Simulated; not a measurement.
# InSbSeS2: a trial structure relaxed

Aim: relax a trial structure of InSbSeS2 and see where it ends, then test the end with a random kick.

Method: DFT PBE, scalar-relativistic, plane waves, PAW.

### Step 1. The starting structure

The structure is trigonal, space group P3m1 (No. 156). Conventional cell: a = 3.872 Å, b = 3.872 Å, c = 10.188 Å, α = 90.00°, β = 90.00°, γ = 120.00°. Around In (site symmetry 3m) lie 6 S at 2.56 to 2.82 Å. Sb (site symmetry 3m) has 3 Se at 2.80 Å and 3 S at 2.99 Å in its first shell of neighbours. Around Se (site symmetry 3m) lie 3 Sb at 2.80 Å. S (site symmetry 3m) is surrounded by 3 In at 2.56 Å. S (site symmetry 3m) is surrounded by 3 In at 2.82 Å and 3 Sb at 2.99 Å.

As a file:

```
CELL_PARAMETERS angstrom
3.87209 0.00000 0.00000
-1.93605 3.35333 0.00000
0.00000 0.00000 10.18830
ATOMIC_POSITIONS crystal
In 0.33333 0.66667 0.98812
Sb 0.66667 0.33333 0.62344
Se 0.00000 0.00000 0.45864
S 0.66667 0.33333 0.11081
S 0.00000 0.00000 0.81899
```

The start is the relaxed end of an invented cell (made as: species swapped into a database cell of LaZnAgAs2 (P3m1, No. 156)), taken up again for a closer look.

### Step 2. Probe: one point on a coarse mesh

Input file input.yaml:

```yaml
crystal:
  lattice:
    - [3.8720907, 0.0, 0.0]
    - [-1.9360454, 3.3533289, 0.0]
    - [0.0, 0.0, 10.1883018]
  atoms:
    - { symbol: In, position: [0.3333333, 0.6666667, 0.988122] }
    - { symbol: Sb, position: [0.6666667, 0.3333333, 0.623437] }
    - { symbol: Se, position: [0.0, 0.0, 0.458635] }
    - { symbol: S, position: [0.6666667, 0.3333333, 0.110811] }
    - { symbol: S, position: [0.0, 0.0, 0.818994] }
basis:
  ecutwfc: 420
kpoints:
  mp_grid: { grid: [6, 6, 2] }
hamiltonian:
  xc: pbe
scf:
  occupations: { method: gaussian, width: 0.1 }
  lower_state_search: "off"
output:
  forces: true
  stress: true
  eigenvalues: true
```

Launch:

```sh
> dft run input.yaml --threads 1 --pin off --max-ram 3072MiB --backend cpu --events-out ev --progress --plain --runs-dir out
```

The program printed (excerpt; [...] marks lines left out):

```text
[...]
SCF converged after 8 iterations
Free energy (F): -19357.158790 eV
[...]
E sigma→0 (E₀):  -19357.158790 eV
Entropy (-TS):   -0.000001 eV (-0.000 meV/atom)
Fermi energy:    6.748043 eV
[...]
--- Forces (eV/Å), atoms counted from 1 ---
  atom   1  In     0.00000000    -0.00000000     0.00774871
  atom   2  Sb    -0.00000000     0.00000000    -0.00922631
  atom   3  Se     0.00000000    -0.00000000     0.00561953
  atom   4  S      0.00000000     0.00000000    -0.00575778
  atom   5  S     -0.00000000    -0.00000000     0.00164644
[...]
--- Stress (GPa, compression-positive) ---
        0.034168       0.000000       0.000000
       -0.000000       0.034168       0.000000
        0.000000       0.000000      -0.015487
  P = ⅓ Tr σ = 0.0176 GPa (0.176 kbar)
--- Band table (eV; the first three rows and the last of 14) ---
[...]
```

It took 3 s on 1 thread of Intel Xeon Gold 6455B (Sapphire Rapids), shared host; peak memory 0.42 GiB.

The probe gives pressure 0.0 GPa, largest force 0.01 eV/Å, gap on this mesh 0.59 eV. The coarse relaxation is skipped.

### Step 3. Full relaxation

input.yaml, as its differences from that of step 2:

```diff
@@ -14,3 +14,3 @@
 kpoints:
-  mp_grid: { grid: [6, 6, 2] }
+  mp_grid: { grid: [12, 12, 4] }
 hamiltonian:
@@ -18,4 +18,3 @@
 scf:
-  occupations: { method: gaussian, width: 0.1 }
-  lower_state_search: "off"
+  occupations: { method: gaussian, width: 0.02 }
 output:
@@ -24 +23,10 @@
   eigenvalues: true
+  write_density: true
+  write_potential: true
+  elf: true
+  volumetric_format: npy
+relax:
+  adjacent_minimum: "off"
+  f_tol: 0.01
+  max_steps: 80
+  cell: { stress_tol: 0.05 }
```

Launch:

```sh
> dft run input.yaml --threads 1 --pin off --max-ram 3072MiB --backend cpu --events-out ev --progress --plain --runs-dir out
```

The program printed (excerpt; [...] marks lines left out):

```text
Warning: RAYON_NUM_THREADS=1 ignored (pool sized by the plan → 1); use --threads N
[...]
Pseudopotentials: kind: paw
Pseudopotential: In, paw, valence charge 13, recommended cutoff 420 eV (normal), In.paw
Pseudopotential: Sb, paw, valence charge 15, recommended cutoff 420 eV (normal), Sb.paw
Pseudopotential: Se, paw, valence charge 16, recommended cutoff 420 eV (normal), Se.paw
Pseudopotential: S, paw, valence charge 6, recommended cutoff 420 eV (normal), S.paw
Functional definition: PBE
[...]
Crystal: 5 atoms, lattice volume = 132.289 Å³
Basis set: ecut = 420 eV, 2603 PW (Γ), exchange–correlation on 54×54×144 points (8 copies of the dense FFT grid, shifted against one another)
Bands: 34, of which v1, the nominal top of the filled ones, is band 28 counted from 1 (27 counted from 0)
Symmetry: 6 space group operations
Space group: P3m1 (ITA 156), of the structure as read, at distance tolerance 5.1e-5 Å
[...]
       -0.000000       0.005885       0.000000
        0.000000       0.000000       0.002316
  P = ⅓ Tr σ = 0.0047 GPa (0.047 kbar)
--- Band table (eV; the first three rows and the last of 69) ---
[...]
--- Relaxed structure (1 steps of the walk, 1 accepted, 1 SCFs on fresh bases) ---
  F+E_penalty+E_count = -19357.16624825 eV   max|allowed force component| = 7.104e-3 eV/Å   (the final SCF, on the basis selected at the relaxed cell)
  cell:  # Å, volume = 132.2889 Å³
    - [3.872090693096352, 2.8867513469968668e-8, 0.0]
    - [-1.936045371548176, 3.353328891544978, 0.0]
    - [0.0, 0.0, 10.1883018]
  atoms:
    - { symbol: In, position: [0.33333333333333326, 0.6666666666666666, 0.9881219999999997] }
    - { symbol: Sb, position: [0.6666666666666666, 0.33333333333333326, 0.6234369999999999] }
    - { symbol: Se, position: [-8.881783998477902e-18, -5.181040803642214e-17, 0.45863499999999996] }
    - { symbol: S, position: [0.6666666666666666, 0.33333333333333326, 0.11081099999999999] }
    - { symbol: S, position: [-8.881783998477902e-18, -5.181040803642214e-17, 0.8189939999999999] }
```

It took 34 s on 1 thread of Intel Xeon Gold 6455B (Sapphire Rapids), shared host; peak memory 0.59 GiB.

The steps of the relaxation:

| step | energy from step 1 (eV/cell) | largest force component (eV/Å) | pressure (GPa) | volume (Å³) |
| --- | --- | --- | --- | --- |
| 1 | 0.0000 | 0.0071 | 0.00 | 132.29 |
| 2 | 0.0000 | 0.0071 | 0.00 | 132.29 |

Step 1 is the start. Step 2 repeats the geometry before it on a plane-wave basis chosen anew for that cell, so its energy need not be comparable with the rows above.

|  | before | after | change |
| --- | --- | --- | --- |
| a (Å) | 3.872 | 3.872 | 0.0 % |
| b (Å) | 3.872 | 3.872 | 0.0 % |
| c (Å) | 10.188 | 10.188 | 0.0 % |
| volume (Å³/atom) | 26.46 | 26.46 | 0.0 % |
| shortest distance (Å) | 2.561 | 2.561 | 0.0 % |
| space group (0.01 Å) | P3m1 | P3m1 | same |

Forces and stress were held to the start's 6 operations: a distortion of lower symmetry was not tested.

Density in a lattice plane of the grid's cell (edges 3.87 and 10.19 Å, at 0.333 of the third edge), which holds Sb and S.

Ten even steps from '0' (0.01 e/Å³) to '9' (14.07 e/Å³):
```
0000000000
0000000000
0000000000
0000000000
0000000000
0000000000
0000016920
0000017920
0000000000
0000000000
0000000000
0000000000
0000000000
0000000000
0000000000
0000000000
0000000000
0000000000
0000000000
0000000000
```
Columns run along the first of these edges and rows up along the second, over one cell in 10 and 20 even steps from the bottom left corner. Atoms in the plane (fractional): Sb at (0.67, 0.62), S at (0.67, 0.11).

ELF in the same plane.

Values, 12 rows by 6 columns:
```
0.21 0.26 0.20 0.06 0.04 0.07
0.59 0.78 0.59 0.09 0.02 0.11
0.33 0.58 0.33 0.29 0.41 0.29
0.34 0.08 0.33 0.35 0.04 0.34
0.38 0.25 0.37 0.29 0.04 0.28
0.55 0.66 0.55 0.30 0.25 0.31
0.59 0.72 0.60 0.13 0.04 0.15
0.16 0.38 0.15 0.02 0.01 0.02
0.06 0.01 0.07 0.54 0.76 0.53
0.54 0.04 0.53 0.88 0.83 0.88
0.55 0.14 0.55 0.82 0.18 0.81
0.19 0.18 0.20 0.57 0.68 0.57
```
Columns run along the first of these edges and rows up along the second, over one cell in 6 and 12 even steps from the bottom left corner. Atoms in the plane (fractional): Sb at (0.67, 0.62), S at (0.67, 0.11).

Both are smooth fields of the valence electrons: close to the nuclei they are not physical.

The highest ELF values outside the cores: 0.93 beside S, off the lines to its neighbours, 0.9 Å from S; 0.88 on the S–In line, 0.8 Å from S; 0.88 in the shell around S, 0.8 Å from S.

### Step 4. Changed: ecutwfc 800 eV, n_extra_bands 4

Input file input.yaml:

```yaml
crystal:
  lattice:
    - [3.8720906931, 2.89e-08, 0.0]
    - [-1.9360453715, 3.3533288915, 0.0]
    - [0.0, 0.0, 10.1883018]
  atoms:
    - { symbol: In, position: [0.3333333333, 0.6666666667, 0.988122] }
    - { symbol: Sb, position: [0.6666666667, 0.3333333333, 0.623437] }
    - { symbol: Se, position: [0.0, 0.0, 0.458635] }
    - { symbol: S, position: [0.6666666667, 0.3333333333, 0.110811] }
    - { symbol: S, position: [0.0, 0.0, 0.818994] }
basis:
  ecutwfc: "800 eV"
kpoints:
  mp_grid: { grid: [12, 12, 4] }
hamiltonian:
  xc: pbe
scf:
  occupations: { method: gaussian, width: 0.02 }
  n_extra_bands: 4
output:
  forces: true
  eigenvalues: true
  stress: true
```

Launch:

```sh
> dft run input.yaml --threads 1 --pin off --max-ram 3072MiB --backend cpu --events-out ev --progress --plain --runs-dir out
```

The program printed (excerpt; [...] marks lines left out):

```text
Warning: RAYON_NUM_THREADS=1 ignored (pool sized by the plan → 1); use --threads N
scf.n_extra_bands = 4 over 28 filled bands (N_el = 56.0): the run solves 32 bands
[...]
[... 6 set-up lines as earlier in the session ...]
[...]
Crystal: 5 atoms, lattice volume = 132.289 Å³
Basis set: ecut = 800 eV, 6761 PW (Γ), exchange–correlation on 72×72×192 points (8 copies of the dense FFT grid, shifted against one another)
Bands: 32, of which v1, the nominal top of the filled ones, is band 28 counted from 1 (27 counted from 0)
[... 1 set-up line as earlier in the session ...]
[...]
SCF iter   1: F=—  HF=-19357.173415 eV  |F-HF|=—  |Δ(HF+E_count)|=         —  Δρ=2.08e-3  dr2=2.12e-2  ethr=1.77e-3  ⟨swp⟩=7.5  Hψ=9844  notcnv=0
[...]
SCF iter   8: F=-19357.171220 eV  HF=-19357.171220 eV  |F-HF|=7.29e-9  |Δ(HF+E_count)|=   1.24e-7  Δρ=4.25e-6  dr2=2.56e-8  ethr=1.79e-10  ⟨swp⟩=5.7  Hψ=8879  notcnv=0
[...]
SCF converged after 8 iterations
Free energy (F): -19357.171220 eV
[...]
E sigma→0 (E₀):  -19357.171220 eV
Fermi energy:    6.814665 eV
[...]
--- Forces (eV/Å), atoms counted from 1 ---
  atom   1  In    -0.00000000    -0.00000000     0.00736096
  atom   2  Sb     0.00000000     0.00000000     0.00187780
  atom   3  Se     0.00000000     0.00000000    -0.00165431
  atom   4  S      0.00000000    -0.00000000    -0.00617236
  atom   5  S      0.00000000     0.00000000    -0.00139284
[...]
--- Stress (GPa, compression-positive) ---
       -0.001239       0.000000      -0.000000
        0.000000      -0.001239      -0.000000
       -0.000000      -0.000000      -0.003424
  P = ⅓ Tr σ = -0.0020 GPa (-0.020 kbar)
--- Band table (eV; the first three rows and the last of 69) ---
[...]
```

Run time: 32 s. Hardware: 1 thread of Intel Xeon Gold 6455B (Sapphire Rapids), shared host; peak memory 0.9 GiB.

```csv
run,ending,energy change,pressure (GPa),gap (eV),force (eV/Å),cycles,time
step 3,converged,0,0.0,0.43,0.01,-,34 s
variant,converged,-1.0 meV/atom,0.0,0.43,0.01,8,32 s
```

Changing the cutoff and band count moves the energy by -1.0 meV/atom. More plane waves (800 against 420 eV) lower the energy, so the reference carries at least that much basis error.

### Step 5. Kick test: the unmoved cell on a coarse mesh

Input file input.yaml:

```yaml
crystal:
  lattice:
    - [3.8720906931, 2.89e-08, 0.0]
    - [-5.0e-08, 6.706657812, 0.0]
    - [0.0, 0.0, 10.1883018]
  atoms:
    - { symbol: In, position: [1.0, 0.3333333333, 0.988122] }
    - { symbol: In, position: [0.5, 0.8333333333, 0.988122] }
    - { symbol: Sb, position: [0.5, 0.1666666667, 0.623437] }
    - { symbol: Sb, position: [1.0, 0.6666666667, 0.623437] }
    - { symbol: Se, position: [0.5, 0.5, 0.458635] }
    - { symbol: Se, position: [0.0, 0.0, 0.458635] }
    - { symbol: S, position: [0.5, 0.1666666667, 0.110811] }
    - { symbol: S, position: [1.0, 0.6666666667, 0.110811] }
    - { symbol: S, position: [0.5, 0.5, 0.818994] }
    - { symbol: S, position: [0.0, 0.0, 0.818994] }
basis:
  ecutwfc: 420
kpoints:
  mp_grid: { grid: [4, 2, 2] }
hamiltonian:
  xc: pbe
scf:
  occupations: { method: gaussian, width: 0.1 }
  lower_state_search: "off"
output:
  forces: true
  stress: true
  eigenvalues: true
```

Launch:

```sh
> dft run input.yaml --threads 1 --pin off --max-ram 3072MiB --backend cpu --events-out ev --progress --plain --runs-dir out
```

The program printed (excerpt; [...] marks lines left out):

```text
Warning: RAYON_NUM_THREADS=1 ignored (pool sized by the plan → 1); use --threads N
[...]
[... 6 set-up lines as earlier in the session ...]
[...]
Crystal: 10 atoms, lattice volume = 264.578 Å³
Basis set: ecut = 420 eV, 5185 PW (Γ), exchange–correlation on 54×90×144 points (8 copies of the dense FFT grid, shifted against one another)
Bands: 68, of which v1, the nominal top of the filled ones, is band 56 counted from 1 (55 counted from 0)
Symmetry: 4 space group operations
Space group: P3m1 (ITA 156), of the structure as read, at distance tolerance 6.4e-5 Å
[...]
SCF converged after 8 iterations
Free energy (F): -38714.228968 eV
[...]
E sigma→0 (E₀):  -38714.228968 eV
Entropy (-TS):   -0.000000 eV (-0.000 meV/atom)
Fermi energy:    6.873869 eV
[...]
--- Forces (eV/Å), atoms counted from 1 ---
  atom   1  In    -0.00000000     0.01393494    -0.01862834
  atom   2  In    -0.00000000     0.01393494    -0.01862834
  atom   3  Sb     0.00000000    -0.01901672    -0.03305591
  atom   4  Sb     0.00000000    -0.01901672    -0.03305591
  atom   5  Se    -0.00000000     0.00660657     0.02117086
  atom   6  Se    -0.00000000     0.00660657     0.02117086
  atom   7  S      0.00000000    -0.01236354    -0.00716257
  atom   8  S      0.00000000    -0.01236354    -0.00716257
[...]
--- Stress (GPa, compression-positive) ---
        0.526934       0.000000      -0.000000
        0.000000      -0.073418       0.021194
       -0.000000       0.021194      -0.105214
  P = ⅓ Tr σ = 0.1161 GPa (1.161 kbar)
--- Band table (eV; the first three rows and the last of 12) ---
[...]
```

It took 7.3 s on 1 thread of Intel Xeon Gold 6455B (Sapphire Rapids), shared host; peak memory 0.56 GiB.

The cell holds 10 atoms, 2 times the relaxed one.

(Continued in part 2 of 2.)
